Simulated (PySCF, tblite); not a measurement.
# C₅H₁₂AsNSi: geometry, infrared bands and NMR shifts

Aim: predict the infrared bands and NMR shifts of C₅H₁₂AsNSi (`CC(C)(CC#N)[SiH2][AsH2]`).

Computed with tblite 0.8.0 and PySCF 2.14.0, with density-fitted response routines of our own, on a single molecule in the gas phase. Atoms count from 0, in the outputs and in this text.

### Step 1. Starting geometry

20 atoms, charge 0, multiplicity 1; geometry from: force field or distance geometry start.

Bonds of the start (Å): C0–C1 1.52, C1–C2 1.50, C1–C3 1.51, C3–C4 1.45, C4–N5 1.17, C1–Si6 1.87, Si6–As7 2.32, C0–H8 1.13, C0–H9 1.11, C0–H10 1.10, C2–H11 1.11, C2–H12 1.11, C2–H13 1.10, C3–H14 1.13, C3–H15 1.08, Si6–H16 1.49, Si6–H17 1.47, As7–H18 1.55, As7–H19 1.58.

### Step 2. Relaxing the molecule with GFN2-xTB

The job: settings as JSON, then the geometry in Å.

```
{"job": {"kind": "relax", "xc": "GFN2-xTB", "basis": "xTB"}, "charge": 0, "multiplicity": 1}
C     -1.559400     0.171100     0.968000
C     -0.472100    -0.140300    -0.041100
C     -0.534700    -1.605300    -0.349200
C     -0.766300     0.667200    -1.278100
C     -0.791400     2.094600    -1.018000
N     -0.827900     3.244600    -0.823600
Si     1.118900     0.359700     0.800000
As     2.914400    -0.967800     0.180800
H     -1.227000     1.146100     1.426800
H     -1.513400    -0.604800     1.754000
H     -2.549300     0.248200     0.487200
H     -1.244100    -2.118500     0.339000
H     -0.950300    -1.716700    -1.370700
H      0.434900    -2.121000    -0.305700
H     -1.787100     0.319700    -1.606900
H     -0.061500     0.445300    -2.070100
H      0.903100     0.118300     2.249900
H      1.394500     1.793700     0.679600
H      3.419500    -0.558500    -1.231000
H      4.094000    -0.764900     1.206000
```

Launch:

```bash
OMP_NUM_THREADS=1 python probes_run.py task.json out
```

One launch serves the whole session: the jobs run in the order shown.

Output:

```text
step      E/eV     max force
  0    -646.63612    2.856
  1    -646.71071    8.726
  2    -647.05816    1.240
  3    -647.21262    1.171
  4    -647.45446    1.230
  5    -647.49916    0.617
  6    -647.53429    0.488
  7    -647.55924    0.631
  8    -647.58060    0.364
  9    -647.59464    0.287
 10    -647.60426    0.219
 11    -647.61195    0.239
 12    -647.62161    0.323
 13    -647.63216    0.439
 14    -647.64429    0.430
 15    -647.65673    0.276
 16    -647.66601    0.213
 17    -647.67071    0.131
 18    -647.67328    0.106
 19    -647.67564    0.147
 20    -647.67862    0.175
 21    -647.68241    0.163
 22    -647.68690    0.193
 23    -647.69190    0.185
 24    -647.69732    0.198
 25    -647.70256    0.185
 26    -647.70763    0.218
 27    -647.71308    0.221
 28    -647.71816    0.186
 29    -647.72274    0.203
 30    -647.72726    0.183
 31    -647.73172    0.194
 32    -647.73651    0.175
 33    -647.74146    0.178
 34    -647.74591    0.175
 35    -647.75047    0.202
 36    -647.75607    0.236
 37    -647.76190    0.432
 38    -647.76983    0.298
 39    -647.78030    0.190
 40    -647.78860    0.182
 41    -647.79632    0.183
 42    -647.80454    0.188
 43    -647.80909    0.295
 44    -647.81655    0.159
 45    -647.82367    0.199
 46    -647.83673    0.247
 47    -647.84431    0.240
 48    -647.85107    0.157
 49    -647.85428    0.114
 50    -647.85697    0.116
 51    -647.85894    0.103
 52    -647.86060    0.139
 53    -647.86237    0.109
 54    -647.86517    0.129
 55    -647.86713    0.116
 56    -647.86939    0.093
 57    -647.87055    0.077
 58    -647.87153    0.083
 59    -647.87244    0.067
 60    -647.87316    0.060
 61    -647.87364    0.054
 62    -647.87403    0.050
 63    -647.87442    0.060
 64    -647.87483    0.050
 65    -647.87521    0.038
 66    -647.87550    0.038
 67    -647.87574    0.040
 68    -647.87600    0.046
 69    -647.87631    0.050
 70    -647.87668    0.053
 71    -647.87704    0.047
 72    -647.87732    0.038
 73    -647.87755    0.036
 74    -647.87779    0.039
 75    -647.87809    0.046
 76    -647.87842    0.046
 77    -647.87874    0.037
 78    -647.87902    0.035
 79    -647.87927    0.036
 80    -647.87952    0.036
 81    -647.87979    0.034
 82    -647.88009    0.037
 83    -647.88038    0.038
 84    -647.88068    0.043
 85    -647.88101    0.046
 86    -647.88137    0.056
 87    -647.88172    0.058
 88    -647.88198    0.041
 89    -647.88216    0.027
 90    -647.88232    0.032
 91    -647.88253    0.038
 92    -647.88280    0.040
 93    -647.88309    0.038
 94    -647.88337    0.040
 95    -647.88366    0.045
 96    -647.88401    0.050
 97    -647.88444    0.050
 98    -647.88491    0.053
 99    -647.88539    0.063
100    -647.88596    0.064
101    -647.88660    0.072
102    -647.88721    0.047
103    -647.88764    0.044
104    -647.88790    0.064
105    -647.88807    0.131
106    -647.88832    0.045
107    -647.88867    0.083
108    -647.88901    0.097
109    -647.88945    0.054
110    -647.88978    0.046
111    -647.89014    0.069
112    -647.89047    0.062
113    -647.89079    0.039
114    -647.89111    0.039
115    -647.89148    0.059
116    -647.89191    0.067
117    -647.89236    0.059
118    -647.89280    0.046
119    -647.89328    0.045
120    -647.89387    0.047
121    -647.89448    0.065
122    -647.89503    0.072
123    -647.89551    0.058
124    -647.89604    0.043
125    -647.89656    0.048
126    -647.89702    0.045
127    -647.89738    0.037
128    -647.89765    0.051
129    -647.89801    0.044
130    -647.89842    0.047
131    -647.89916    0.044
132    -647.89955    0.057
133    -647.90016    0.062
134    -647.90063    0.053
135    -647.90126    0.067
136    -647.90188    0.053
137    -647.90252    0.079
138    -647.90316    0.068
139    -647.90398    0.074
140    -647.90493    0.103
141    -647.90608    0.100
142    -647.90730    0.093
143    -647.90847    0.104
144    -647.90983    0.106
145    -647.91089    0.118
146    -647.91223    0.157
147    -647.91340    0.119
148    -647.91506    0.086
149    -647.91609    0.117
150    -647.91722    0.100
151    -647.91792    0.054
152    -647.91841    0.041
153    -647.91887    0.063
154    -647.91916    0.051
155    -647.91942    0.036
156    -647.91967    0.038
157    -647.91994    0.050
158    -647.92020    0.049
159    -647.92043    0.040
160    -647.92056    0.033
161    -647.92062    0.017
162    -647.92066    0.015
163    -647.92069    0.013
164    -647.92073    0.012
165    -647.92076    0.023
166    -647.92078    0.022
167    -647.92081    0.020
168    -647.92084    0.012
169    -647.92087    0.011
170    -647.92090    0.013
171    -647.92093    0.020
172    -647.92097    0.022
173    -647.92102    0.019
174    -647.92108    0.016
175    -647.92114    0.015
176    -647.92119    0.016
177    -647.92123    0.013
178    -647.92126    0.014
179    -647.92130    0.019
180    -647.92133    0.024
181    -647.92136    0.022
182    -647.92139    0.016
183    -647.92141    0.009
```

Hardware: 1 thread of Arm Neoverse N1, shared host.

The steps of the relaxation: (not every step is listed)

| step | energy from step 0 (eV) | largest force (eV/Å) |
| --- | --- | --- |
| 0 | 0.0000 | 2.8557 |
| 1 | -0.0746 | 8.7257 |
| 2 | -0.4220 | 1.2398 |
| 3 | -0.5765 | 1.1708 |
| 4 | -0.8183 | 1.2299 |
| 5 | -0.8630 | 0.6172 |
| 6 | -0.8982 | 0.4877 |
| 7 | -0.9231 | 0.6311 |
| 8 | -0.9445 | 0.3644 |
| 25 | -1.0664 | 0.1847 |
| 42 | -1.1684 | 0.1882 |
| 59 | -1.2363 | 0.0666 |
| 76 | -1.2423 | 0.0459 |
| 93 | -1.2470 | 0.0376 |
| 110 | -1.2537 | 0.0457 |
| 127 | -1.2613 | 0.0366 |
| 144 | -1.2737 | 0.1063 |
| 161 | -1.2845 | 0.0166 |
| 178 | -1.2851 | 0.0137 |
| 179 | -1.2852 | 0.0189 |
| 180 | -1.2852 | 0.0239 |
| 181 | -1.2852 | 0.0218 |
| 182 | -1.2853 | 0.0157 |
| 183 | -1.2853 | 0.0087 |

Close pairs (by a distance rule), those that changed most:

| bond | before (Å) | after (Å) | change (Å) |
| --- | --- | --- | --- |
| As7–H19 | 1.576 | 1.492 | -0.084 |
| C1–Si6 | 1.868 | 1.929 | +0.061 |
| As7–H18 | 1.554 | 1.495 | -0.059 |
| C0–H8 | 1.128 | 1.088 | -0.040 |
| C1–C3 | 1.506 | 1.540 | +0.033 |
| C3–H14 | 1.127 | 1.096 | -0.032 |
| C1–C2 | 1.498 | 1.526 | +0.028 |
| C2–H11 | 1.114 | 1.088 | -0.026 |

The final coordinates are the input of the step that follows.

### Step 3. Vibrational analysis with GFN2-xTB

The job: settings as JSON, then the geometry in Å.

```
{"job": {"kind": "ir", "xc": "GFN2-xTB", "basis": "xTB"}, "charge": 0, "multiplicity": 1}
C     -1.703830     0.344581     0.877243
C     -0.535424    -0.232480     0.086747
C     -0.751225    -1.727298    -0.133451
C     -0.476573     0.444058    -1.295152
C     -0.122668     1.832633    -1.193750
N      0.168511     2.934587    -1.093081
Si     1.132264     0.043906     1.016116
As     2.833630    -0.430235    -0.496474
H     -1.595776     1.420929     0.993903
H     -1.747893    -0.102494     1.867608
H     -2.652003     0.149755     0.373923
H     -0.863820    -2.235385     0.821686
H     -1.649080    -1.912382    -0.724025
H      0.099043    -2.170399    -0.658555
H     -1.444162     0.368646    -1.804020
H      0.277240    -0.053663    -1.922319
H      1.128933    -0.903328     2.146738
H      1.113642     1.391812     1.599479
H      2.890362     0.984185    -0.977892
H      3.893681    -0.136750     0.512239
```

Output:

```text
mode    cm-1     km/mol
  1      32.4      2.30
  2      78.5      1.51
  3     100.4      4.59
  4     124.5      6.81
  5     134.1      0.23
  6     222.9      0.84
  7     228.9      0.94
  8     251.5      0.66
  9     263.5      0.82
 10     326.0      2.25
 11     353.0      4.30
 12     372.6      1.55
 13     388.2     12.16
 14     391.7      8.45
 15     416.1     23.45
 16     531.0      3.34
 17     586.7     13.00
 18     602.4     41.41
 19     622.2     41.64
 20     651.3     95.07
 21     704.9    309.10
 22     800.8    235.17
 23     873.2     15.82
 24     918.4      2.29
 25     967.4     10.52
 26     975.1      3.09
 27    1006.9    129.07
 28    1017.8      1.75
 29    1030.1      5.86
 30    1101.2      2.63
 31    1173.9      2.51
 32    1202.7      6.12
 33    1236.1      0.11
 34    1285.5      7.75
 35    1412.9      6.48
 36    1422.9      7.95
 37    1430.1      3.74
 38    1492.1      0.54
 39    1501.9      1.96
 40    1509.0      2.39
 41    1510.1      4.69
 42    1959.1    499.99
 43    1975.4    609.71
 44    2158.1    391.65
 45    2210.4    253.61
 46    2402.6    177.36
 47    2878.8     35.06
 48    2930.3     16.98
 49    2959.4     51.62
 50    2988.2     40.11
 51    2995.9     60.54
 52    3029.4     12.14
 53    3034.3     26.32
 54    3038.0     33.71
```

Which atoms move in the most intense modes:

| cm⁻¹ | km/mol | atoms |
| --- | --- | --- |
| 705 | 309.1 | H16 35 %, H17 22 %, H19 18 %, Si6 14 % |
| 801 | 235.2 | H16 49 %, H17 47 % |
| 1007 | 129.1 | H18 49 %, H19 48 % |
| 1959 | 500.0 | H18 99 % |
| 1975 | 609.7 | H19 99 % |
| 2158 | 391.6 | H16 96 % |
| 2210 | 253.6 | H17 96 % |
| 2403 | 177.4 | C4 60 %, N5 39 % |

### Step 4. Shielding tensors: PBE0/pcSseg-1

Same as in step 3 but for these lines:

```diff
@@ -1,2 +1,2 @@
-{"job": {"kind": "ir", "xc": "GFN2-xTB", "basis": "xTB"}, "charge": 0, "multiplicity": 1}
+{"job": {"kind": "nmr", "xc": "PBE0", "basis": "pcSseg-1"}, "charge": 0, "multiplicity": 1}
 C     -1.703830     0.344581     0.877243
```

With the program's defaults for keys left out, this is: GIAO PBE0/pcSseg-1 NMR shielding, non-relativistic, gas phase.

Output:

```text
coarse grid: 74432 points
cycle   1  E = -2776.8128267449  dE = -7.946e-02  |g| = 8.184e-01  |ddm| = 4.070e+00
cycle   2  E = -2776.6986200474  dE =  1.142e-01  |g| = 9.935e-01  |ddm| = 1.217e+00
cycle   3  E = -2776.8519723466  dE = -1.534e-01  |g| = 4.094e-01  |ddm| = 9.760e-01
cycle   4  E = -2776.8858284627  dE = -3.386e-02  |g| = 8.009e-02  |ddm| = 2.964e-01
cycle   5  E = -2776.8870328533  dE = -1.204e-03  |g| = 2.109e-02  |ddm| = 9.138e-02
cycle   6  E = -2776.8871477096  dE = -1.149e-04  |g| = 4.577e-03  |ddm| = 2.542e-02
cycle   7  E = -2776.8871518446  dE = -4.135e-06  |g| = 1.242e-03  |ddm| = 5.121e-03
final grid: 156496 points
cycle   8  E = -2776.8871824238  dE =  1.490e-09  |g| = 1.515e-03  |ddm| = 4.307e-03
cycle   9  E = -2776.8871819114  dE =  5.124e-07  |g| = 2.206e-03  |ddm| = 3.461e-03
cycle  10  E = -2776.8871829091  dE = -9.977e-07  |g| = 5.206e-04  |ddm| = 1.894e-03
cycle  11  E = -2776.8871829684  dE = -5.932e-08  |g| = 5.667e-05  |ddm| = 4.108e-04
cycle  12  E = -2776.8871829691  dE = -6.708e-10  |g| = 1.273e-05  |ddm| = 6.742e-05
converged SCF energy = -2776.8871829691

GIAO shielding tensors (ppm)
atom      isotropic    diamagn.    paramagn.     s11        s22        s33       span
  0 C      159.066     247.969     -88.903    140.038    150.588    186.571     46.532
  1 C      163.363     249.822     -86.459    155.776    164.424    169.888     14.113
  2 C      158.785     247.633     -88.848    142.813    147.601    185.941     43.129
  3 C      157.176     252.376     -95.200    143.330    150.196    178.003     34.673
  4 C       62.675     262.092    -199.418    -53.502    -49.432    290.958    344.460
  5 N      -35.530     340.986    -376.516   -202.115   -200.874    296.400    498.515
  6 Si     374.462     882.255    -507.793    327.809    359.678    435.899    108.089
  7 As    2039.971    2879.673    -839.702   1909.541   2000.905   2209.467    299.926
  8 H       29.857      31.609      -1.752     25.298     28.538     35.735     10.437
  9 H       30.482      31.191      -0.709     25.837     28.304     37.306     11.469
 10 H       30.800      31.037      -0.237     26.855     27.648     37.896     11.041
 11 H       30.537      31.087      -0.551     26.456     27.565     37.589     11.133
 12 H       30.874      30.875      -0.001     26.872     28.042     37.709     10.837
 13 H       30.151      30.977      -0.826     24.282     30.679     35.492     11.211
 14 H       29.854      30.385      -0.531     25.341     28.469     35.753     10.412
 15 H       29.474      31.720      -2.246     26.397     28.939     33.085      6.687
 16 H       27.594      30.970      -3.376     23.455     26.329     32.997      9.541
 17 H       26.781      31.589      -4.808     23.063     25.506     31.774      8.710
 18 H       29.609      30.680      -1.071     20.881     25.685     42.261     21.381
 19 H       30.094      29.359       0.735     22.268     23.782     44.232     21.964
```

Run time: 1.8 min. Hardware: 1 thread of Arm Neoverse N1, shared host; peak memory 1.1 GiB.

The references, computed at this level on geometries of the same kind, shield at (ppm): 1H TMS 31.72, 13C TMS 186.9, 29Si TMS 349.2, 15N NH3 267.7, 75As AsH3 1989. Their shielding less the atom's gives the shift. The references are single molecules in the gas phase, so shifts against H2O, NH3, PH3, H3PO4 or CFCl3 are not on the usual liquid scales and can be off by tens of ppm. Shifts against hydride references such as AlH4− lie on their own scale. Atoms listed in one row are averaged.

| atoms | environment | σ (ppm) | δ (ppm) |
| --- | --- | --- | --- |
| C4 | nitrile carbon | 62.7 | 124.3 |
| C3 | sp3 CH2 α to a nitrile | 157.2 | 29.7 |
| C0, C2 | methyl carbon | 158.9 | 28.0 |
| C1 | fully substituted sp3 carbon bonded to Si | 163.4 | 23.6 |
| H16, H17 | hydrogen on a silicon bonded to C, As | 27.19 | 4.53 |
| H14, H15 | hydrogen on an sp3 CH2 α to a nitrile | 29.66 | 2.05 |
| H18, H19 | hydrogen on an arsenic bonded to Si | 29.85 | 1.87 |
| H8, H9, H10, H11, H12, H13 | hydrogen on a methyl carbon | 30.45 | 1.27 |
| N5 | nitrile nitrogen | -35.5 | 303.3 |
| Si6 | silicon bonded to C, As, 2 H | 374.5 | -25.3 |
| As7 | arsenic bonded to Si, 2 H | 2040 | -51 |

The run also stored atomic charges by several schemes (e):

| atoms | Mulliken | IAO | Hirshfeld | ESP fit |
| --- | --- | --- | --- | --- |
| C0, C2 | -0.15 | -0.42 | -0.12 | -0.47 |
| C1 | -0.79 | -0.19 | -0.05 | 0.52 |
| C3 | -0.12 | -0.29 | -0.05 | -0.66 |
| C4 | 0.06 | 0.13 | 0.09 | 0.51 |
| N5 | -0.24 | -0.25 | -0.22 | -0.51 |
| Si6 | 0.58 | 0.52 | 0.26 | 0.23 |
| As7 | -0.39 | -0.06 | 0.04 | -0.25 |

Mayer bond orders: C0–C1 1.01, C1–C2 1.03, C1–C3 0.97, C3–C4 1.02, C4–N5 3.02, C1–Si6 0.82, Si6–As7 0.94.

The fields below are evaluated on a grid from the run's orbitals.

Frontier orbitals at PBE0/pcSseg-1, with the share of their density that lies nearest to each atom:

| orbital | energy (eV) | lies on |
| --- | --- | --- |
| HOMO | -7.73 | As7 58 %; Si6 12 %; H17, H18, H19 about 8 % each |
| LUMO | -0.06 | As7 22 %; H19 16 %; H15 11 % |

ELF in a plane through or near 4 of the atoms.

Values, 10 rows by 14 columns:
```
0.00 0.00 0.00 0.00 0.00 0.00 0.00 0.00 0.00 0.00 0.00 0.00 0.00 0.00
0.00 0.00 0.00 0.00 0.00 0.32 0.51 0.15 0.00 0.00 0.00 0.00 0.00 0.00
0.00 0.00 0.00 0.00 0.15 0.81 0.58 0.58 0.07 0.00 0.00 0.00 0.00 0.00
0.00 0.00 0.00 0.06 0.01 0.41 0.42 0.57 0.04 0.00 0.01 0.00 0.00 0.00
0.00 0.00 0.12 0.98 0.85 0.03 0.10 0.45 0.11 0.65 0.98 0.05 0.00 0.00
0.00 0.01 0.54 0.61 0.22 0.89 0.67 0.43 0.61 0.14 0.41 0.01 0.00 0.00
0.00 0.03 0.96 0.97 0.46 0.62 0.16 0.12 0.81 0.33 0.01 0.00 0.00 0.00
0.00 0.00 0.04 0.08 0.04 0.02 0.02 0.08 1.00 0.92 0.01 0.00 0.00 0.00
0.00 0.00 0.00 0.00 0.00 0.00 0.00 0.00 0.01 0.00 0.00 0.00 0.00 0.00
0.00 0.00 0.00 0.00 0.00 0.00 0.00 0.00 0.00 0.00 0.00 0.00 0.00 0.00
```
The map spans 12.7 Å across and 11.2 Å up, centred on the molecule. Atoms in the plane (x, y in Å): C1 (0.6, -0.1), C4 (-0.3, 2.2), H11 (1.3, -2.1), H19 (-3.8, -1.1).

On the surface of density 0.002 e/bohr³ the electrostatic potential runs from -1.76 V near N5 to 1.20 V near H14.

### Step 5. Summary of results

```
                                                               quantity                        value
                              strongest single infrared mode (GFN2-xTB)        1975 cm⁻¹, 610 km/mol
                                           zero-point energy (GFN2-xTB)                94.1 kcal/mol
13C shifts against TMS (PBE0/pcSseg-1, means over atoms taken as alike)  124.3, 29.7, 28.0, 23.6 ppm
 1H shifts against TMS (PBE0/pcSseg-1, means over atoms taken as alike)   4.53, 2.05, 1.87, 1.27 ppm
                                 15N shifts against NH3 (PBE0/pcSseg-1)                    303.3 ppm
                                29Si shifts against TMS (PBE0/pcSseg-1)                    -25.3 ppm
                               75As shifts against AsH3 (PBE0/pcSseg-1)                      -51 ppm
                                  surface potential, least and greatest           -1.76 V and 1.20 V
```

In words: Relaxing lowered the energy by 1.285 eV in 183 steps; the close pair that moved most is As7–H19, from 1.576 to 1.492 Å. No mode is imaginary among the 54: a minimum at this level. The strongest single mode, at 1975 cm⁻¹, moves mainly H19. GFN2-xTB is a fitted tight-binding method: band positions and strengths are rough. Its intensities can rank the bands wrongly. C4 (nitrile carbon) lies farthest downfield among carbon, at 124.3 ppm; this is the usual window of a C≡N carbon, which has no attached hydrogen. At PBE0/pcSseg-1: Shielding is most anisotropic at N5 (span 499 ppm, paramagnetic term -377 ppm). Spin-orbit coupling is left out, which matters for shieldings and couplings at and beside the heavy atoms.
